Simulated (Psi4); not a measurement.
# InF (SMILES [F][In]) at B2PLYP/def2-TZVP (density fitting, core potential, density fitting for correlation, sweep point 3)

What is the energy change on altering one bond length of InF at B2PLYP/def2-TZVP (density fitting, core potential, density fitting for correlation, sweep point 3)? 

The calculation is run with Psi4 1.11.

## (1) The system as given

The species is InF (2 atoms), meant as a singlet with charge 0. SMILES: `[F][In]`. The shape comes from GFN2-xTB, which is rough for such elements, and wasn't checked as a minimum.

Bond lengths: F1–In2 2.025 Å.

## (2) A single-point energy at B2PLYP/def2-TZVP (density fitting, core potential, density fitting for correlation, sweep point 3)

File job.in:

```
memory 1600 MB

molecule {
  0 1
  F      0.000000     0.000000     0.000000
  In     0.000000     0.000000     2.025490
  units angstrom
  symmetry c1
}

set basis def2-TZVP
set puream true
set scf_type df
set dft_radial_points 99
set dft_spherical_points 590
set num_frozen_docc 5

energy('b2plyp')
print_variables()
```

On the command line:

```bash
$ psi4 -n 1 job.in job.out
```

job.out:

```text
[...]
    !!!  WARNING: ECP capability is in beta. Please check occupations closely.  !!!
[...]
  Running in c1 symmetry.
[...]
  Nuclear repulsion =   49.377924757283438
[...]
  Multiplicity = 1
[...]
  Nalpha       = 15
  Nbeta        = 15
[...]
    Number of basis functions: 81
[...]
   @DF-RKS iter   1:  -289.49060899395857   -1.16227e+00   8.34768e-03 DIIS/ADIIS
[...]
   @DF-RKS iter   8:  -289.65573061728503   -7.07188e-08   8.57866e-07 DIIS
[...]
    Orbital Energies [Eh]
    ---------------------
    Doubly Occupied:
       1A    -25.242570     2A     -4.967908     3A     -3.310258
       4A     -3.310258     5A     -3.301724     6A     -1.217124
       7A     -0.873785     8A     -0.873785     9A     -0.866411
      10A     -0.866411    11A     -0.862767    12A     -0.463126
      13A     -0.411527    14A     -0.411527    15A     -0.310678
[...]
  @DF-RKS Final Energy:  -289.65573061728503
   => Energetics <=
    Nuclear Repulsion Energy =             49.3779247572834379
    One-Electron Energy =                -574.1931232232016100
    Two-Electron Energy =                 248.2477593902564479
    DFT Exchange-Correlation Energy =     -13.0882915416232759
    Empirical Dispersion Energy =           0.0000000000000000
    VV10 Nonlocal Energy =                  0.0000000000000000
    Total Energy =                       -289.6557306172850872
[...]
 Multipole Moments:
 ------------------------------------------------------------------------------------
     Multipole            Electronic (a.u.)      Nuclear  (a.u.)        Total (a.u.)
 ------------------------------------------------------------------------------------
 L = 1.  Multiply by 2.5417464519 to convert [e a0] to [Debye]
 Dipole X            :          0.0000002            0.0000000            0.0000002
 Dipole Y            :          0.0000001            0.0000000            0.0000001
 Dipole Z            :         19.5642985          -18.1564068            1.4078917
 Magnitude           :                                                    1.4078917
[...]
```

Run time: 4.8 s. Hardware: 1 thread of AMD EPYC 7B13 (Zen 3), shared host; peak memory 0.44 GiB.

## (3) The distorted shape at the same level

File input.in:

```
memory 1600 MB

molecule system {
  0 1
  F      0.000000     0.000000    -1.012710
  In     0.000000     0.000000     2.025490
  symmetry c1
}

set globals {
  basis                def2-TZVP
  reference            rks
  puream               true
  scf_type             df
  dft_radial_points    99
  dft_spherical_points 590
  num_frozen_docc      5
}

energy_value = energy('b2plyp')
```

On the command line:

```bash
$ psi4 -i input.in -o input.out -n 1
```

input.out:

```text
[...]
    !!!  WARNING: ECP capability is in beta. Please check occupations closely.  !!!
[...]
  Running in c1 symmetry.
[...]
  Nuclear repulsion =   32.918995726624317
[...]
  Multiplicity = 1
[...]
  Nalpha       = 15
  Nbeta        = 15
[...]
    Number of basis functions: 81
[...]
   @DF-RKS iter   1:  -289.38308169008582   -1.17885e+00   8.67286e-03 DIIS/ADIIS
[...]
   @DF-RKS iter  11:  -289.56752167185448   -6.85384e-09   2.22985e-07 DIIS
[...]
    Orbital Energies [Eh]
    ---------------------
    Doubly Occupied:
       1A    -25.121652     2A     -5.038827     3A     -3.378940
       4A     -3.378940     5A     -3.375174     6A     -1.071773
       7A     -0.940234     8A     -0.940234     9A     -0.936263
      10A     -0.936263    11A     -0.934742    12A     -0.419495
      13A     -0.284108    14A     -0.284107    15A     -0.279022
[...]
  @DF-RKS Final Energy:  -289.56752167185448
   => Energetics <=
    Nuclear Repulsion Energy =             32.9189957266243169
    One-Electron Energy =                -541.0585673739637969
    Two-Electron Energy =                 231.6303160975327273
    DFT Exchange-Correlation Energy =     -13.0582661220476837
    Empirical Dispersion Energy =           0.0000000000000000
    VV10 Nonlocal Energy =                  0.0000000000000000
    Total Energy =                       -289.5675216718544789
[...]
 Multipole Moments:
 ------------------------------------------------------------------------------------
     Multipole            Electronic (a.u.)      Nuclear  (a.u.)        Total (a.u.)
 ------------------------------------------------------------------------------------
 L = 1.  Multiply by 2.5417464519 to convert [e a0] to [Debye]
 Dipole X            :         -0.0000000            0.0000000           -0.0000000
 Dipole Y            :         -0.0000000            0.0000000           -0.0000000
 Dipole Z            :         31.2425352          -27.2342965            4.0082388
 Magnitude           :                                                    4.0082388
[...]
```

Run time: 4.8 s. Hardware: 1 thread of AMD EPYC 7B13 (Zen 3), shared host; peak memory 0.42 GiB.

## (4) What came out

Level: B2PLYP/def2-TZVP (density fitting, core potential, density fitting for correlation, sweep point 3), 5 core orbitals frozen.

```
                                                          quantity          value
                                         first shape: total energy  -289.82520 Eh
                    first shape: HOMO energy (SCF part's orbitals)       -8.45 eV
                    first shape: LUMO energy (SCF part's orbitals)       -0.83 eV
                  first shape: HOMO–LUMO gap (SCF part's orbitals)        7.62 eV
                                     distorted shape: total energy  -289.73907 Eh
                distorted shape: HOMO energy (SCF part's orbitals)       -7.59 eV
                distorted shape: LUMO energy (SCF part's orbitals)       -2.06 eV
              distorted shape: HOMO–LUMO gap (SCF part's orbitals)        5.53 eV
energy change with the F1–In2 bond stretched from 2.025 to 3.038 Å       2.344 eV
```

**Reading.** With the F1–In2 bond stretched from 2.025 to 3.038 Å the energy rises by 2.34 eV (226 kJ/mol). The first shape isn't relaxed at this level, so the change isn't measured from a minimum.
